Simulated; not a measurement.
# Cn in [Rn] 5f14 6d10 7s2: an all-electron calculation

What are the levels of neutral copernicium, how large are its shells, and how does its energy divide?

Program: a radial shooting solver on a logarithmic mesh, Libxc functionals. Level of theory: Dirac Kohn-Sham, SOGGA, spin-unpolarised, spherical densities, point nucleus. These are calculated values, not measurements, unless marked.

### 1 The system

* element: copernicium (Z = 112)
* charge: 0
* electrons: 112
* configuration: [Rn] 5f14 6d10 7s2

The outer shells:

Cn
```
[Rn] core
5f [↑↓][↑↓][↑↓][↑↓][↑↓][↑↓][↑↓]
6d [↑↓][↑↓][↑↓][↑↓][↑↓]
7s [↑↓]
```

In the logs a row gives level, spin channel, occupation and eigenvalue; Etot, Ekin, Encl (electron-nucleus), Eh (Hartree) and Exc are energies, all in hartree; err is the last residual, it the number of iterations.

### 2 Self-consistent calculation

Settings of this run:

```text
Z 112
configuration [Rn] 5f14 6d10 7s2
relativity Dirac
functional sogga,pbe
spin unpolarised
j_filling average
nucleus point
c 137.035999084
```

Run with:

```sh
$ python run_ks.py task.json out
```

This one command runs every case of the session in turn.

The log of the run:

```text
1s1/2   1   2.0000       -7088.99528606
2s1/2   1   2.0000       -1440.61324160
2p1/2   1   2.0000       -1394.68030783
2p3/2   1   4.0000        -994.02556598
3s1/2   1   2.0000        -385.28524133
3p1/2   1   2.0000        -365.09542437
3p3/2   1   4.0000        -268.18940658
3d3/2   1   4.0000        -240.13277929
3d5/2   1   6.0000        -223.69633084
4s1/2   1   2.0000        -109.74073245
4p1/2   1   2.0000        -100.29806014
4p3/2   1   4.0000         -72.70551749
4d3/2   1   4.0000         -59.07662051
4d5/2   1   6.0000         -54.65524456
4f5/2   1   6.0000         -36.76324165
4f7/2   1   8.0000         -35.46342123
5s1/2   1   2.0000         -28.28599111
5p1/2   1   2.0000         -24.16136805
5p3/2   1   4.0000         -16.26487987
5d3/2   1   4.0000         -10.56348024
5d5/2   1   6.0000          -9.45536267
5f5/2   1   6.0000          -2.74687344
5f7/2   1   8.0000          -2.51502490
6s1/2   1   2.0000          -5.00282615
6p1/2   1   2.0000          -3.54616615
6p3/2   1   4.0000          -1.92136421
6d3/2   1   4.0000          -0.36826905
6d5/2   1   6.0000          -0.25168163
7s1/2   1   2.0000          -0.34717541
Etot -47512.54167223112
Ekin 69602.49789793551
Encl -133339.12663798485
Eh 16918.676335554566
Exc -694.5892677363466
err 7.968341379632734e-10
it 15
```

Residual by iteration: 2.7e+01, 1.6e+01, 2.4e+00, 2.7e-01, 5.2e-02, 1.2e-02, 2.7e-03, 1.0e-03, 2.3e-04, 2.6e-05, 8.2e-06, 5.2e-08, 4.5e-08, 8.0e-10, 8.0e-10.

### 3 Orbitals and density

From the orbitals of this run (lengths in bohr):

```
level  occupation  energy (eV)       <r>  outermost maximum (interpolated)  90 % within  nodes
1s1/2           2      -192901  0.009720                           0.00519       0.0186      0
2s1/2           2       -39201   0.03996                            0.0344       0.0647      1
2p1/2           2       -37951   0.03115                            0.0225       0.0548      0
2p3/2           4       -27049   0.04462                            0.0346       0.0728      0
3s1/2           2     -10484.1    0.1062                            0.0992        0.158      2
3p1/2           2      -9934.8   0.09850                            0.0905        0.151      1
3p3/2           4      -7297.8    0.1225                             0.114        0.184      1
3d3/2           4      -6534.3    0.1044                            0.0861        0.163      0
3d5/2           6      -6087.1    0.1109                            0.0918        0.171      0
4s1/2           2      -2986.2    0.2282                             0.220        0.328      3
4p1/2           2      -2729.2    0.2243                             0.215        0.326      2
4p3/2           4      -1978.4    0.2683                             0.258        0.387      2
4d3/2           4      -1607.6    0.2596                             0.244        0.383      1
4d5/2           6      -1487.2    0.2712                             0.255        0.399      1
4f5/2           6      -1000.4    0.2504                             0.208        0.381      0
4f7/2           8      -965.01    0.2558                             0.213        0.388      0
5s1/2           2      -769.70    0.4518                             0.439        0.636      4
5p1/2           2      -657.46    0.4605                             0.444        0.653      3
5p3/2           4      -442.59    0.5469                             0.525        0.774      3
5d3/2           4      -287.45    0.5785                             0.542        0.834      2
5d5/2           6      -257.29    0.6043                             0.565        0.871      2
6s1/2           2      -136.13    0.9260                             0.871         1.30      5
6p1/2           2      -96.496    0.9927                             0.917         1.41      4
5f5/2           6      -74.746    0.7036                             0.609         1.06      1
5f7/2           8      -68.437    0.7206                             0.621         1.09      1
6p3/2           4      -52.283     1.233                              1.11         1.76      4
6d3/2           4      -10.021     1.667                              1.35         2.53      3
7s1/2           2       -9.447     2.437                              2.06         3.59      6
6d5/2           6       -6.849     1.827                              1.44         2.82      3
```

Radial density 4πr²ρ:

```
r (bohr)  4πr²ρ (e/bohr)
0.000521           41.48
0.000835           66.42
 0.00133           101.2
 0.00211           144.2
 0.00336           185.5
 0.00538           205.1
 0.00856           188.8
  0.0136           169.3
  0.0217           202.7
  0.0347           222.9
  0.0552           188.3
  0.0878           231.0
   0.140           164.9
   0.224           178.4
   0.356           81.10
   0.567           70.27
   0.901           31.40
    1.43           13.49
    2.30           4.274
    3.65          0.6114
```

Radial Coulomb (F) and exchange (G) integrals, eV:

```
integral        shells   value
      F0  6d5/2, 6d5/2  13.541
      F2  6d5/2, 6d5/2   7.042
      F4  6d5/2, 6d5/2   4.663
      F0  6d5/2, 7s1/2  11.280
      G2  6d5/2, 7s1/2   4.264
      F0  6d5/2, 6d3/2  14.128
      F2  6d5/2, 6d3/2   7.346
      F4  6d5/2, 6d3/2   4.869
      G0  6d5/2, 6d3/2  13.941
      G2  6d5/2, 6d3/2   7.299
```

X-ray form factor f at sin θ/λ (1/Å): 0.05: 110.60, 0.15: 101.73, 0.25: 90.73, 0.4: 76.63, 0.6: 62.56, 1: 44.71, 1.5: 32.82.

### 4 Summary of results

| quantity | value |
| --- | --- |
| total energy | -47512.5417 hartree |
| exchange-correlation share of it | 1.46 % |
| −T/E | 1.4649 |
| highest occupied level | 6d5/2, -6.849 eV |
| most extended occupied level | 7s1/2, <r> = 2.44 bohr |
| radius at density 0.001 e/bohr³ | 4.30 bohr |
| maxima of the radial density | 5 |

What this shows: The radial density shows 5 maxima for 7 occupied principal shells; where shells overlap, one shows as a shoulder or not at all. −T/E is 1.465: with relativity the kinetic term as defined here no longer equals −E. No measured value stands beside this run: past hassium the ground configuration itself is only predicted.

The run behind this needed 0.31 s (wall time) on one thread (processor not recorded).
